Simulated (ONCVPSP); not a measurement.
**An ONCV potential for Mo, from input to tests**

Do these settings give a usable potential? It is generated, then checked for transferability, scattering, ghosts and hardness.

Method: ONCVPSP 4.0.1.1 (patched build), PBEsol, scalar-relativistic.

## (1) The atom and the settings

Typed settings, in words:

```
element                 : molybdenum (Mo, Z = 42)
type                    : optimised norm-conserving Vanderbilt (ONCV)
frozen core             : [Kr]
valence charge          : 6
reference configuration : 4d5 5s1
partial waves           : 5s: rc 2.70 bohr, ncon 4, nbas 7, qcut 2 1/bohr, 3 projectors, debl 3.1 Ha; p scattering state at 0.41 Ha: rc 2.50 bohr, ncon 4, nbas 8, qcut 3.3 1/bohr, 2 projectors, debl 1.2 Ha; 4d: rc 2.60 bohr, ncon 4, nbas 8, qcut 5.9 1/bohr, 2 projectors, debl 1.6 Ha
local potential         : polynomial inside 1.70 bohr (lpopt 1, dvloc0 1 Ha)
core correction         : not asked for
```

The outer shells as boxes (Hund's rule for the drawing; the calculation is spin-unpolarised):

```
[Kr] core
4d [↑ ][↑ ][↑ ][↑ ][↑ ]
5s [↑ ]
```

## (2) The generation run

Mo.dat

```
# ATOM AND REFERENCE CONFIGURATION
# atsym  z   nc   nv     iexc    psfile
  Mo 42.00    8    2  -116133      upf
#
#   n    l    f
    1    0    2.00
    2    0    2.00
    2    1    6.00
    3    0    2.00
    3    1    6.00
    3    2   10.00
    4    0    2.00
    4    1    6.00
    4    2    5.00
    5    0    1.00
#
# PSEUDOPOTENTIAL AND OPTIMIZATION
# lmax
    2
#
#   l,   rc,      ep,       ncon, nbas, qcut
    0    2.70    0.00    4    7    2.00
    1    2.50    0.41    4    8    3.30
    2    2.60    0.00    4    8    5.90
#
# LOCAL POTENTIAL
# lloc, lpopt,  rc(5),   dvloc0
    4    1    1.70    1.00
#
# VANDERBILT-KLEINMAN-BYLANDER PROJECTORs
# l, nproj, debl
    0    3    3.10
    1    2    1.20
    2    2    1.60
#
# MODEL CORE CHARGE
# icmod, fcfact, rcfact
    0    0.00    0.00
#
# LOG DERIVATIVE ANALYSIS
# epsh1, epsh2, depsh
   -2.00    5.00    0.02
#
# OUTPUT GRID
# rlmax, drl
    6.00    0.01
#
# TEST CONFIGURATIONS
# ncnf
    4
# nvcnf
#   n    l    f
    2
    4    2    5.00
    5    0    0.00
#
    2
    4    2    4.00
    5    0    0.00
#
    2
    4    2    3.00
    5    0    0.00
#
    2
    4    2    2.00
    5    0    0.00
#
```

The run is started by

```bash
$ oncvpsp.x < Mo.dat > Mo.out
```

Output in Mo.out (without the consistency checks and plot data):

```text
ONCVPSP  (Optimized Norm-Conservinng Vanderbilt PSeudopotential)
scalar-relativistic version 4.0.1.1, modified

#   n    l    f        energy (Ha)
    1    0    2.00    -7.2801410E+02
    2    0    2.00    -1.0282691E+02
    2    1    6.00    -9.1944071E+01
    3    0    2.00    -1.7492438E+01
    3    1    6.00    -1.3926851E+01
    3    2   10.00    -8.1210465E+00
    4    0    2.00    -2.3630637E+00
    4    1    6.00    -1.4132344E+00
    4    2    5.00    -1.3851641E-01
    5    0    1.00    -1.5137819E-01

Reference configufation results
  iterations    26
  all-electron total energy (Ha)   -4.04643743D+03

Begin loop to  construct optimized pseudo wave functions
and semi-local pseudopoentials for all angular momenta

   Wellstate for l =  0  n =  8
     eigenvalue =   2.9486
     asymptotic potential =   3.4486
     half-point radius =  4.9681

   Wellstate for l =  0  n =  9
     eigenvalue =   6.0486
     asymptotic potential =   6.5486
     half-point radius =  4.3428

Calculating optimized projector #   1

 for l=   0

    Fraction of norm inside rc  0.274707
    Optimizing pswf for qcut=   1.99 a_B^-1,  ecut=   1.99 Ha
    Residual kinetic energy error=  3.88D-03 Ha

    Energy error per electron        Cutoff
         Ha          eV             Ha
         0.01000     0.27211        1.44
         0.00100     0.02721        4.50
         0.00010     0.00272       12.79
         0.00001     0.00027       15.77

Calculating optimized projector #   2

 for l=   0

    Fraction of norm inside rc  0.142371
    Optimizing pswf for qcut=   1.99 a_B^-1,  ecut=   1.99 Ha
    Residual kinetic energy error=  4.39D-01 Ha

    Energy error per electron        Cutoff
         Ha          eV             Ha
         0.01000     0.27211        8.95
         0.00100     0.02721       18.82
         0.00010     0.00272       22.31
         0.00001     0.00027       24.92

Calculating optimized projector #   3

 for l=   0

    Fraction of norm inside rc  0.133158
    Optimizing pswf for qcut=   1.99 a_B^-1,  ecut=   1.99 Ha
    Residual kinetic energy error=  1.25D+00 Ha

    Energy error per electron        Cutoff
         Ha          eV             Ha
         0.01000     0.27211       19.30
         0.00100     0.02721       32.10
         0.00010     0.00272       37.21
         0.00001     0.00027       53.10

   Wellstate for l =  1  n =  6
     eigenvalue =   0.4100
     asymptotic potential =   0.9100
     half-point radius =  7.3995

   Wellstate for l =  1  n =  7
     eigenvalue =   1.6100
     asymptotic potential =   2.1100
     half-point radius =  5.4122

Calculating optimized projector #   1

 for l=   1

    Fraction of norm inside rc  0.127543
    Optimizing pswf for qcut=   3.29 a_B^-1,  ecut=   5.42 Ha
    Residual kinetic energy error=  5.73D-04 Ha

    Energy error per electron        Cutoff
         Ha          eV             Ha
         0.01000     0.27211        1.33
         0.00100     0.02721        3.07
         0.00010     0.00272       28.43
         0.00001     0.00027       34.80

Calculating optimized projector #   2

 for l=   1

    Fraction of norm inside rc  0.159558
    Optimizing pswf for qcut=   3.29 a_B^-1,  ecut=   5.42 Ha
    Residual kinetic energy error=  2.13D-02 Ha

    Energy error per electron        Cutoff
         Ha          eV             Ha
         0.01000     0.27211        6.53
         0.00100     0.02721       21.89
         0.00010     0.00272       41.97
         0.00001     0.00027       51.47

   Wellstate for l =  2  n =  6
     eigenvalue =   1.4615
     asymptotic potential =   1.9615
     half-point radius =  4.7020

Calculating optimized projector #   1

 for l=   2

    Fraction of norm inside rc  0.784096
    Optimizing pswf for qcut=   5.90 a_B^-1,  ecut=  17.40 Ha
    Residual kinetic energy error=  1.16D-06 Ha

    Energy error per electron        Cutoff
         Ha          eV             Ha
         0.01000     0.27211        9.92
         0.00100     0.02721       12.50
         0.00010     0.00272       14.36
         0.00001     0.00027       16.13

Calculating optimized projector #   2

 for l=   2

    Fraction of norm inside rc  0.241696
    Optimizing pswf for qcut=   5.90 a_B^-1,  ecut=  17.40 Ha
    Residual kinetic energy error=  2.04D-05 Ha

    Energy error per electron        Cutoff
         Ha          eV             Ha
         0.01000     0.27211       11.12
         0.00100     0.02721       13.81
         0.00010     0.00272       16.09
         0.00001     0.00027       21.33

Construct Vanderbilt / Kleinmman-Bylander projectors

B matrix Hermiticity error, ll=   0
   1   2    9.5600E-05
   1   3   -1.0648E-04
   2   3    1.7788E-04

  Orthonormal projector coefficients  8.4036E+00  3.5412E+00  6.3373E-01

B matrix Hermiticity error, ll=   1
   1   2    4.1915E-05

  Orthonormal projector coefficients -4.1226E+00  1.5896E+00

B matrix Hermiticity error, ll=   2
   1   2   -1.0012E-04

  Orthonormal projector coefficients -1.3657E+00 -3.6545E-01

Pseudoatom total energy   -7.599157

Diagnostic tests using Vanderbilt-Kleinman-Bylander pseudopotentials
  1 or more projectors used as specified by nproj input data

   l    rcore       rmatch      e in        delta e   norm test  slope test

   0   2.7086754   2.7909166  -0.1513782  -0.0000002   1.0000134   1.0000029
   0   2.7086754   2.7909166   2.9486218   0.0000461   1.0001721   1.0001721
   0   2.7086754   2.7909166   6.0486218   0.0000203   1.0001361   1.0001361

   1   2.5060124   2.5821003   0.4100000   0.0000040   1.0001709   1.0001709
run_diag: lschvkbbe ERROR   2   2   1  60  1.61000000E+00  1.39900000E+00
   1   2.5060124   2.5821003   1.6100000  -0.2110000   0.1186529   0.2026325

   2   2.6131785   2.6925202  -0.1385164  -0.0000005   1.0000488   1.0000519
   2   2.6131785   2.6925202   1.4614836   0.0000141   1.0000827   1.0000827

 Testing for bound ghosts
   n   l    E NL Schr. Eq   E Basis Diag.   E Cutoff

   1   0       -0.151378       -0.147735     35.47

       1                       -0.913759     47.85  WARNING - GHOST(-)
   2   1       -0.036866       -0.005002     47.85

   3   2       -0.138517       -0.138058     50.50

 Testing for highly-localized positive-energy ghosts
       l    <radius>/rc     E Basis Diag.   E Cutoff

       0        0.248522        5.161053     35.47  WARNING - GHOST(+)

Test configuration 0

   n   l     f        eae           eps        diff
   1   0  2.0000 -728.01409776
   2   0  2.0000 -102.82691458
   2   1  6.0000  -91.94407071
   3   0  2.0000  -17.49243758
   3   1  6.0000  -13.92685075
   3   2 10.0000   -8.12104653
   4   0  2.0000   -2.36306370
   4   1  6.0000   -1.41323439
   4   2  5.0000   -0.13851641   -0.13851694   -5.20D-07
   5   0  1.0000   -0.15137819   -0.15137842   -2.26D-07

    Total energies and differences
      AE_ref= -4.04643743D+03  AE_tst= -4.04643743D+03  dif=  0.00D+00
      PS_ref= -7.59915698D+00  PS_tst= -7.59915698D+00  dif=  7.11D-15
      PSP excitation error= -7.11D-15

Test configuration 1

   n   l     f        eae           eps        diff
   1   0  2.0000 -728.26218651
   2   0  2.0000 -103.07097337
   2   1  6.0000  -92.18839554
   3   0  2.0000  -17.73761717
   3   1  6.0000  -14.17201269
   3   2 10.0000   -8.36588715
   4   0  2.0000   -2.61121366
   4   1  6.0000   -1.66278822
   4   2  5.0000   -0.38273198   -0.38181986    9.12D-04

    Total energies and differences
      AE_ref= -4.04643743D+03  AE_tst= -4.04618367D+03  dif=  2.54D-01
      PS_ref= -7.59915698D+00  PS_tst= -7.34554814D+00  dif=  2.54D-01
      PSP excitation error=  1.44D-04

Test configuration 2

   n   l     f        eae           eps        diff
   1   0  2.0000 -728.69763070
   2   0  2.0000 -103.51078063
   2   1  6.0000  -92.62786221
   3   0  2.0000  -18.17523779
   3   1  6.0000  -14.60962477
   3   2 10.0000   -8.80393089
   4   0  2.0000   -3.03861187
   4   1  6.0000   -2.08379263
   4   2  4.0000   -0.76489285   -0.76404987    8.43D-04

    Total energies and differences
      AE_ref= -4.04643743D+03  AE_tst= -4.04561569D+03  dif=  8.22D-01
      PS_ref= -7.59915698D+00  PS_tst= -6.77847786D+00  dif=  8.21D-01
      PSP excitation error=  1.05D-03

Test configuration 3

   n   l     f        eae           eps        diff
   1   0  2.0000 -729.21747190
   2   0  2.0000 -104.03745427
   2   1  6.0000  -93.15408783
   3   0  2.0000  -18.69601102
   3   1  6.0000  -15.13036058
   3   2 10.0000   -9.32551467
   4   0  2.0000   -3.53630173
   4   1  6.0000   -2.57141715
   4   2  3.0000   -1.20836298   -1.20611111    2.25D-03

    Total energies and differences
      AE_ref= -4.04643743D+03  AE_tst= -4.04463358D+03  dif=  1.80D+00
      PS_ref= -7.59915698D+00  PS_tst= -5.79756110D+00  dif=  1.80D+00
      PSP excitation error=  2.25D-03

Test configuration 4

psatom: WARNING lschvkbb convergence error n,l,iter=   3   2   3
ea(ii),et,emin,emax -1.385169E-01 -1.523686E-01 -1.523686E-01 -1.523686E-01
run_config: WARNING for fully non-local PS atom, stg. 1
 WARNING no output for configuration 5
```

Wall time 3.1 s (1 thread of Intel Xeon 6975P-C, shared host).

Partial waves on a coarse radial grid (AE all-electron, PS pseudo):

```tsv
r (bohr)	5s AE	5s PS
0.135	-0.0823	0.0071
0.270	0.1466	0.0160
0.405	0.1164	0.0281
0.540	-0.0541	0.0440
0.675	-0.1991	0.0633
0.810	-0.2645	0.0855
0.945	-0.2545	0.1102
1.080	-0.1916	0.1376
1.215	-0.0989	0.1685
1.350	0.0056	0.2041
1.485	0.1101	0.2450
1.620	0.2074	0.2908
1.755	0.2938	0.3403
1.890	0.3679	0.3907
2.025	0.4295	0.4391
2.160	0.4792	0.4825
2.295	0.5181	0.5189
2.430	0.5472	0.5474
2.565	0.5679	0.5679
2.700	0.5811	0.5811
2.835	0.5879	0.5879
2.970	0.5893	0.5893
3.105	0.5861	0.5861
3.240	0.5790	0.5790
3.375	0.5687	0.5687
3.510	0.5559	0.5559
```

## (3) The configuration tests of the same run

1 test gave no usable energy difference (4d2 5s0).

The tests as a table, with energies relative to 4d5 5s1.

```tsv
valence configuration	charge	ΔE all-electron (eV)	error AE − PS (meV)
4d5 5s0	+1	6.905	+3.9
4d4 5s0	+2	22.360	+29
4d3 5s0	+3	49.085	+61
```

## (4) Scattering by logarithmic derivatives

Taken from the files of the generation run. The phase is arctan(r·R′/R) of the radial function R, unwrapped, with energies in Ha. A pole is an energy at which the radial function vanishes at the test radius. The pseudo phase is shifted by a multiple of π to meet the all-electron one at the reference energy. Levels narrower than the energy grid can be missing from the poles. The last column is the largest difference on the grid between −0.5 and +0.5 Ha.

| channel | radius (bohr) | reference (Ha) | poles AE | poles PS | window around the reference with phases within 0.05 rad (Ha) | largest difference near zero (rad) |
| --- | --- | --- | --- | --- | --- | --- |
| s | 2.74 | -0.15 | 1.09 | 1.08 | the whole range | 0.002 |
| p | 2.54 | 0.41 | -1.35, 2.18 | -0.87, 2.18 | -0.6 to 4.3 | 0.025 |
| d | 2.64 | -0.14 | 0.11, 3.00 | 0.11, 3.02 | below 4.3 | 0.000 |

Phases (rad) along the scan:

```tsv
E (Ha)	p AE	p PS	d AE	d PS
-1.98	1.248	1.296	1.333	1.333
-1.62	0.977	1.245	1.298	1.299
-1.26	-1.696	1.128	1.244	1.244
-0.90	-1.873	-1.428	1.139	1.140
-0.54	-2.022	-1.976	0.802	0.803
-0.18	-2.308	-2.293	-1.018	-1.018
0.18	-3.091	-3.088	-1.630	-1.630
0.54	-4.031	-4.031	-1.884	-1.884
0.90	-4.389	-4.388	-2.363	-2.362
1.26	-4.540	-4.540	-3.718	-3.717
1.62	-4.625	-4.625	-4.334	-4.334
1.98	-4.685	-4.684	-4.521	-4.521
2.34	-4.733	-4.732	-4.613	-4.612
2.70	-4.780	-4.779	-4.673	-4.671
3.06	-4.835	-4.831	-4.720	-4.717
3.42	-4.913	-4.907	-4.766	-4.760
3.78	-5.066	-5.054	-4.819	-4.808
4.14	-5.553	-5.552	-4.899	-4.873
4.50	-6.964	-7.073	-5.073	-4.989
4.86	-7.484	-7.550	-5.817	-5.309
```

## (5) Convergence and ghost test

From the same output: the cutoffs (Ha) at which the residual kinetic energy of the hardest occupied pseudo-wave falls to 1 and 0.1 mHa per electron are 12 Ha and 14 Ha.

The program's own ghost test: GHOST(-) flagged for p at -24.9 eV; GHOST(+) flagged for s at 140.4 eV.

Cutoff (Ha) at which the first wave of each channel reaches a given error (Ha per electron):

```tsv
error	s	p	d
1.0e-02	1.4	1.3	9.9
3.2e-03	2.2	2.3	11.2
1.0e-03	4.5	3.1	12.5
3.2e-04	8.9	12.0	13.4
1.0e-04	12.8	28.4	14.4
3.2e-05	14.5	31.9	15.3
1.0e-05	15.8	34.8	16.1
```

## (6) What came out

| quantity | value |
| --- | --- |
| cutoffs for 1 and 0.1 mHa per electron, occupied waves | 12 Ha and 14 Ha |
| bound ghosts | p at -24.86 eV |
| GHOST(+) flags | s at 140 eV |
| largest test error (AE − PS) | +61 meV, for 4d3 5s0 (1 test unsolved) |
| largest phase difference near zero energy, channels read | 0.025 rad |

It has a bound ghost (p), a state that the atom doesn't have, and that rules the file out. The worst unpolarised test, 4d3 5s0, is off by 61 meV on 49.1 eV; by total energies transferability rates as fair where solved. That test lies far up in energy; among those under 40 eV, nearer to bonding, the largest error is 29 meV. Of the tests 1 gave no usable energy difference, which is a warning in itself. It counts as soft on the atom, with 12 Ha needed at the looser tolerance. At the looser tolerance the 4d wave is the slowest; 5s needs 4 Ha. Near zero energy the phases of the channels with partial waves agree within 0.025 rad. The program also flags highly localised states, GHOST(+) (s). These are tests on the free atom; a crystal test is still owed.
